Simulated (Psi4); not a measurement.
# CH5AlO2 (SMILES C[Al](O)O) at wB97X/def2-SVP, part 2 of 2

Psi4 1.11. The steps go on from the part before.

## (3) The triplet

job.py

```python
import psi4

psi4.set_memory('2200 MB')
psi4.set_num_threads(1)
psi4.set_output_file('run.log', False)

m = psi4.geometry("""
0 3
C     -0.025110     1.109820    -1.034090
Al    -0.001290    -0.302910     0.285630
O      0.957740    -1.672870    -0.006720
O     -0.933740    -0.131550     1.694140
H     -0.226970     0.712350    -2.032300
H     -0.780650     1.863510    -0.803740
H      0.945840     1.611200    -1.084700
H      1.048330    -2.422320     0.577320
H     -0.984140    -0.767250     2.404460
units angstrom
symmetry c1
""")

psi4.set_options({
    'basis': 'def2-SVP',
    'reference': 'uks',
    'puream': True,
    'e_convergence': 1e-09,
    'd_convergence': 1e-08,
    'scf_type': 'pk',
    'dft_radial_points': 99,
    'dft_spherical_points': 590,
    'maxiter': 100,
})

e_tot = psi4.energy("wb97x")
print('E =', round(e_tot, 9))
for k, v in sorted(psi4.core.scalar_variables().items()):
    print(f'{k:45s} {v:18.10f}')
```

On the command line:

```sh
$ python job.py
```

run.log:

```text
h
    h
    h

    -----------------------------------------------------------------------

    Memory:     2.0 GiB
    Threads:    1
                ecpint, einsums, f̶o̶r̶t̶e̶, gauxc, gcp, g̶d̶m̶a̶, geometric, g̶p̶u̶_̶d̶f̶c̶c̶,
                i̶n̶t̶e̶g̶r̶a̶t̶o̶r̶x̶x̶, i̶p̶i̶, libefp, m̶d̶i̶, m̶p̶2̶d̶, m̶r̶c̶c̶, ooo,
                o̶p̶e̶n̶f̶e̶r̶m̶i̶o̶n̶p̶s̶i̶4̶, pcmsolver, p̶s̶i̶4̶f̶o̶c̶k̶c̶i̶, p̶s̶i̶x̶a̶s̶,
                p̶y̶e̶i̶n̶s̶u̶m̶s̶, r̶e̶s̶p̶, s̶i̶m̶i̶n̶t̶, s̶n̶s̶m̶p̶2̶,
                v̶2̶r̶d̶m̶_̶c̶a̶s̶s̶c̶f̶

   => Loading Basis Set <=

    Name: DEF2-SVP
    Role: ORBITAL
    Keyword: BASIS

         ---------------------------------------------------------
                                   SCF
                              UKS Reference
                        1 Threads,   2098 MiB Core
         ---------------------------------------------------------

  ==> Geometry <==

    Molecular point group: c1
    Full point group: C1

    Geometry (in Angstrom), charge = 0, multiplicity = 3:

       Center              X                  Y                   Z               Mass
    ------------   -----------------  -----------------  -----------------  -----------------
         C           -0.025770180227     1.408612777247    -1.314860291873    12.000000000000
         AL          -0.001950180227    -0.004117222753     0.004859708127    26.981538530000
         O            0.957079819773    -1.374077222753    -0.287490291873    15.994914619570
         O           -0.934400180227     0.167242777247     1.413369708127    15.994914619570
         H           -0.227630180227     1.011142777247    -2.313070291873     1.007825032230
         H           -0.781310180227     2.162302777247    -1.084510291873     1.007825032230
         H            0.945179819773     1.909992777247    -1.365470291873     1.007825032230
         H            1.047669819773    -2.123527222753     0.296549708127     1.007825032230
         H           -0.984800180227    -0.468457222753     2.123689708127     1.007825032230

  Running in c1 symmetry.

  Rotational constants: A =      0.21332  B =      0.18616  C =      0.10126 [cm^-1]
  Rotational constants: A =   6395.08023  B =   5580.83932  C =   3035.70935 [MHz]
  Nuclear repulsion =  158.332931051724813

  Charge       = 0
  Multiplicity = 3
  Electrons    = 40
  Nalpha       = 21
  Nbeta        = 19

  ==> Algorithm <==

  SCF Algorithm Type is PK.
  DIIS enabled.
  MOM disabled.
  Fractional occupation disabled.
  Guess Type is SAD.
  Energy threshold   = 1.00e-09
  Density threshold  = 1.00e-08
  Integral threshold = 1.00e-12

  ==> Primary Basis <==

  Basis Set: DEF2-SVP
    Blend: DEF2-SVP
    Number of shells: 41
    Number of basis functions: 85
    Number of Cartesian functions: 89
    Spherical Harmonics?: true
    Max angular momentum: 2

  ==> DFT Potential <==

   => LibXC <=

    Version 7.1.2

   => Composite Functional: WB97X <=

    wB97X Hyb-GGA Exchange-Correlation Functional

    Deriv               =              1
    GGA                 =           TRUE
    Meta                =          FALSE

    Exchange Hybrid     =           TRUE
    MP2 Hybrid          =          FALSE

   => Exchange-Correlation Functionals <=

    1.0000   wB97X range-separated functional

   => Exact (HF) Exchange <=

    0.8423            HF,LR [omega = 0.3000]
    0.1577               HF

   => LibXC Density Thresholds  <==

    XC_HYB_GGA_XC_WB97X:  1.00E-14

   => Molecular Quadrature <=

    Radial Scheme          =       TREUTLER
    Pruning Scheme         =           NONE
    Nuclear Scheme         =       TREUTLER

    Blocking Scheme        =         OCTREE
    BS radius alpha        =              1
    Pruning alpha          =              1
    Radial Points          =             99
    Spherical Points       =            590
    Total Points           =         500651
    Total Blocks           =           3574
    Max Points             =            256
    Max Functions          =             84
    Weights Tolerance      =       1.00E-15

  ==> Integral Setup <==

  Using in-core PK algorithm.
   Calculation information:
      Number of atoms:                   9
      Number of AO shells:              41
      Number of primitives:             79
      Number of atomic orbitals:        89
      Number of basis functions:        85

      Integral cutoff                 1.00e-12
      Number of threads:                 1

  Performing in-core PK
  Using 20044020 doubles for integral storage.
  We computed 332877 shell quartets total.
  Whereas there are 371091 unique shell quartets.

  Computing range-separated integrals for PK
  We computed 332877 wK shell quartets total.
  Whereas there are 371091 wK unique shell quartets.

  ==> DiskJK: Disk-Based J/K Matrices <==

    J tasked:                  Yes
    K tasked:                  Yes
    wK tasked:                 Yes
    Omega:               3.000E-01
    Memory [MiB]:              693
    Schwarz Cutoff:          1E-12

  Cached 100.0% of DFT collocation blocks in 0.859 [GiB].

  Minimum eigenvalue in the overlap matrix is 1.3560590615E-02.
  Reciprocal condition number of the overlap matrix is 2.5689550789E-03.
    Using symmetric orthogonalization.

  ==> Pre-Iterations <==

  SCF Guess: Superposition of Atomic Densities via on-the-fly atomic UHF (no occupation information).

   -------------------------
    Irrep   Nso     Nmo
   -------------------------
     A         85      85
   -------------------------
    Total      85      85
   -------------------------

  ==> Iterations <==

                        Total Energy        Delta E     RMS |[F,P]|

   @UKS iter SAD:  -432.62511682717030   -4.32625e+02   0.00000e+00
   @UKS iter   1:  -433.17106508237663   -5.45948e-01   1.12069e-02 DIIS/ADIIS
   @UKS iter   2:  -432.72181355476056    4.49252e-01   1.63035e-02 DIIS/ADIIS
   @UKS iter   3:  -433.51038586917849   -7.88572e-01   2.85764e-03 DIIS/ADIIS
   @UKS iter   4:  -433.54677047407034   -3.63846e-02   7.12974e-04 DIIS/ADIIS
   @UKS iter   5:  -433.55110427808228   -4.33380e-03   1.68087e-04 DIIS/ADIIS
   @UKS iter   6:  -433.55183637694512   -7.32099e-04   9.72099e-05 DIIS
   @UKS iter   7:  -433.55204649574114   -2.10119e-04   7.61157e-05 DIIS
   @UKS iter   8:  -433.55214411679572   -9.76211e-05   2.44021e-05 DIIS
   @UKS iter   9:  -433.55216672675073   -2.26100e-05   1.11322e-05 DIIS
   @UKS iter  10:  -433.55217330838911   -6.58164e-06   6.94978e-06 DIIS
   @UKS iter  11:  -433.55217747315208   -4.16476e-06   5.41145e-06 DIIS
   @UKS iter  12:  -433.55218079452237   -3.32137e-06   4.49596e-06 DIIS
   @UKS iter  13:  -433.55218494773430   -4.15321e-06   3.15873e-06 DIIS
   @UKS iter  14:  -433.55218751664808   -2.56891e-06   1.93438e-06 DIIS
   @UKS iter  15:  -433.55218823197151   -7.15323e-07   1.44074e-06 DIIS
   @UKS iter  16:  -433.55218846955938   -2.37588e-07   1.08705e-06 DIIS
   @UKS iter  17:  -433.55218862686593   -1.57307e-07   8.08289e-07 DIIS
   @UKS iter  18:  -433.55218872939849   -1.02533e-07   6.32193e-07 DIIS
   @UKS iter  19:  -433.55218878103176   -5.16333e-08   4.71058e-07 DIIS
   @UKS iter  20:  -433.55218880652222   -2.54905e-08   3.57838e-07 DIIS
   @UKS iter  21:  -433.55218882783868   -2.13165e-08   1.45592e-07 DIIS
   @UKS iter  22:  -433.55218883049986   -2.66118e-09   5.24083e-08 DIIS
   @UKS iter  23:  -433.55218883066124   -1.61378e-10   2.12716e-08 DIIS
   @UKS iter  24:  -433.55218883068449   -2.32490e-11   1.10043e-08 DIIS
   @UKS iter  25:  -433.55218883068915   -4.66116e-12   5.78730e-09 DIIS
  Energy and wave function converged.

  ==> Post-Iterations <==

   Electrons on quadrature grid:
      Nalpha   =   20.9999999900 ; deviation = -1.001e-08
      Nbeta    =   18.9999999946 ; deviation = -5.361e-09
      Ntotal   =   39.9999999846 ; deviation = -1.537e-08

   @Spin Contamination Metric:   4.585764433E-03
   @S^2 Expected:                2.000000000E+00
   @S^2 Observed:                2.004585764E+00
   @S   Expected:                1.000000000E+00
   @S   Observed:                1.000000000E+00

    Orbital Energies [Eh]
    ---------------------

    Alpha Occupied:

       1A    -56.070037     2A    -19.162633     3A    -19.162266
       4A    -10.365179     5A     -4.262344     6A     -2.817711
       7A     -2.813844     8A     -2.812024     9A     -1.065709
      10A     -1.055570    11A     -0.926292    12A     -0.624081
      13A     -0.611335    14A     -0.604285    15A     -0.577899
      16A     -0.549294    17A     -0.450478    18A     -0.421035
      19A     -0.403696    20A     -0.393207    21A     -0.130383

    Alpha Virtual:

      22A      0.067274    23A      0.128566    24A      0.146257
      25A      0.163541    26A      0.171827    27A      0.202065
      28A      0.245226    29A      0.254104    30A      0.283744
      31A      0.403196    32A      0.447632    33A      0.463464
      34A      0.469633    35A      0.541343    36A      0.591872
      37A      0.608224    38A      0.664142    39A      0.697528
      40A      0.705742    41A      0.715375    42A      0.736765
      43A      0.779615    44A      0.789111    45A      0.894358
      46A      0.927880    47A      0.953544    48A      1.104939
      49A      1.147827    50A      1.173813    51A      1.176408
      52A      1.190115    53A      1.256261    54A      1.308613
      55A      1.324243    56A      1.461908    57A      1.503395
      58A      1.574369    59A      1.603840    60A      1.638753
      61A      1.791021    62A      1.799465    63A      1.854138
      64A      1.868360    65A      1.915593    66A      1.954207
      67A      1.986063    68A      2.260721    69A      2.381816
      70A      2.387536    71A      2.426786    72A      2.443899
      73A      2.702714    74A      2.823616    75A      2.835424
      76A      2.928730    77A      2.930158    78A      2.933852
      79A      3.002683    80A      3.097846    81A      3.115416
      82A      3.249518    83A      3.307831    84A      3.823305
      85A      3.848514

    Beta Occupied:

       1A    -56.068044     2A    -19.160172     3A    -19.159653
       4A    -10.354223     5A     -4.260086     6A     -2.813520
       7A     -2.812285     8A     -2.810627     9A     -1.059367
      10A     -1.049545    11A     -0.873708    12A     -0.597215
      13A     -0.596695    14A     -0.587451    15A     -0.565865
      16A     -0.447536    17A     -0.416105    18A     -0.397546
      19A     -0.392037

    Beta Virtual:

      20A     -0.187954    21A      0.054408    22A      0.074129
      23A      0.140171    24A      0.155012    25A      0.172738
      26A      0.178208    27A      0.213030    28A      0.243505
      29A      0.270305    30A      0.286960    31A      0.399254
      32A      0.453395    33A      0.476419    34A      0.482450
      35A      0.552083    36A      0.598899    37A      0.621619
      38A      0.677176    39A      0.715585    40A      0.720046
      41A      0.730813    42A      0.774803    43A      0.788196
      44A      0.793941    45A      0.899665    46A      0.935536
      47A      0.975284    48A      1.106988    49A      1.153890
      50A      1.173235    51A      1.179195    52A      1.204886
      53A      1.276304    54A      1.308676    55A      1.324634
      56A      1.468090    57A      1.505904    58A      1.576110
      59A      1.604925    60A      1.640417    61A      1.794256
      62A      1.802771    63A      1.869792    64A      1.879420
      65A      1.923971    66A      1.985096    67A      2.015185
      68A      2.302982    69A      2.384821    70A      2.390439
      71A      2.456894    72A      2.474042    73A      2.725165
      74A      2.827531    75A      2.839952    76A      2.932530
      77A      2.953413    78A      2.956797    79A      3.006708
      80A      3.100511    81A      3.118717    82A      3.256194
      83A      3.313746    84A      3.827013    85A      3.852546

    Final Occupation by Irrep:
              A
    DOCC [    19 ]
    SOCC [     2 ]
    NA   [    21 ]
    NB   [    19 ]

  @UKS Final Energy:  -433.55218883068915

   => Energetics <=

    Nuclear Repulsion Energy =            158.3329310517248132
    One-Electron Energy =                -913.1211896392647986
    Two-Electron Energy =                 352.4410359997384603
    DFT Exchange-Correlation Energy =     -31.2049662428876395
    Empirical Dispersion Energy =           0.0000000000000000
    VV10 Nonlocal Energy =                  0.0000000000000000
    Total Energy =                       -433.5521888306891469

  UHF NO Occupations:
  HONO-2 :   19  A 1.9993072
  HONO-1 :   20  A 1.0000000
  HONO-0 :   21  A 1.0000000
  LUNO+0 :   22  A 0.0006928
  LUNO+1 :   23  A 0.0004892
  LUNO+2 :   24  A 0.0004007
  LUNO+3 :   25  A 0.0003017

Computation Completed

Properties will be evaluated at   0.000000,   0.000000,   0.000000 [a0]

Properties computed using the SCF density matrix

 Multipole Moments:

 ------------------------------------------------------------------------------------
     Multipole            Electronic (a.u.)      Nuclear  (a.u.)        Total (a.u.)
 ------------------------------------------------------------------------------------

 L = 1.  Multiply by 2.5417464519 to convert [e a0] to [Debye]
 Dipole X            :          0.0842532            0.0010824            0.0853356
 Dipole Y            :         -1.5559041            2.3336815            0.7777774
 Dipole Z            :          1.5995947           -2.1954114           -0.5958167
 Magnitude           :                                                    0.9834721

 ------------------------------------------------------------------------------------

	total time  =         31 seconds =       0.52 minutes
```

On the terminal:

```text
E = -433.552188831
CURRENT ENERGY                                   -433.5521888307
CURRENT REFERENCE ENERGY                         -433.5521888307
DD SOLVATION ENERGY                                 0.0000000000
DFT FUNCTIONAL TOTAL ENERGY                      -433.5521888307
DFT TOTAL ENERGY                                 -433.5521888307
DFT VV10 ENERGY                                     0.0000000000
DFT XC ENERGY                                     -31.2049662429
GRID ELECTRONS ALPHA                               20.9999999900
GRID ELECTRONS BETA                                18.9999999946
GRID ELECTRONS TOTAL                               39.9999999846
NUCLEAR REPULSION ENERGY                          158.3329310517
ONE-ELECTRON ENERGY                              -913.1211896393
PCM POLARIZATION ENERGY                             0.0000000000
PE ENERGY                                           0.0000000000
SCF ITERATION ENERGY                             -433.5521888307
SCF ITERATIONS                                     25.0000000000
SCF TOTAL ENERGY                                 -433.5521888307
TWO-ELECTRON ENERGY                               352.4410359997
XC GRID RADIAL POINTS                              99.0000000000
XC GRID SPHERICAL POINTS                          590.0000000000
XC GRID TOTAL POINTS                           500651.0000000000
```

Run time: 32 s. Hardware: 1 thread of Intel Xeon 6975P-C (Granite Rapids), shared host; peak memory 1.3 GiB.

## (4) What came out

This closing draws on all 2 parts.

Level: wB97X/def2-SVP.

| quantity | value |
| --- | --- |
| singlet: total energy | -433.83196 Eh |
| singlet: dipole moment | 2.02 D |
| singlet: HOMO energy | -10.94 eV |
| singlet: LUMO energy | 2.22 eV |
| singlet: HOMO–LUMO gap | 13.16 eV |
| triplet: total energy | -433.55219 Eh |
| triplet: dipole moment | 2.50 D |
| triplet: HOMO energy (highest over α and β) | -3.55 eV |
| triplet: ⟨S²⟩ | 2.005 |
| vertical energy of the triplet above the singlet | 7.613 eV |

At this shape the triplet lies 7.61 eV (735 kJ/mol) above the singlet.
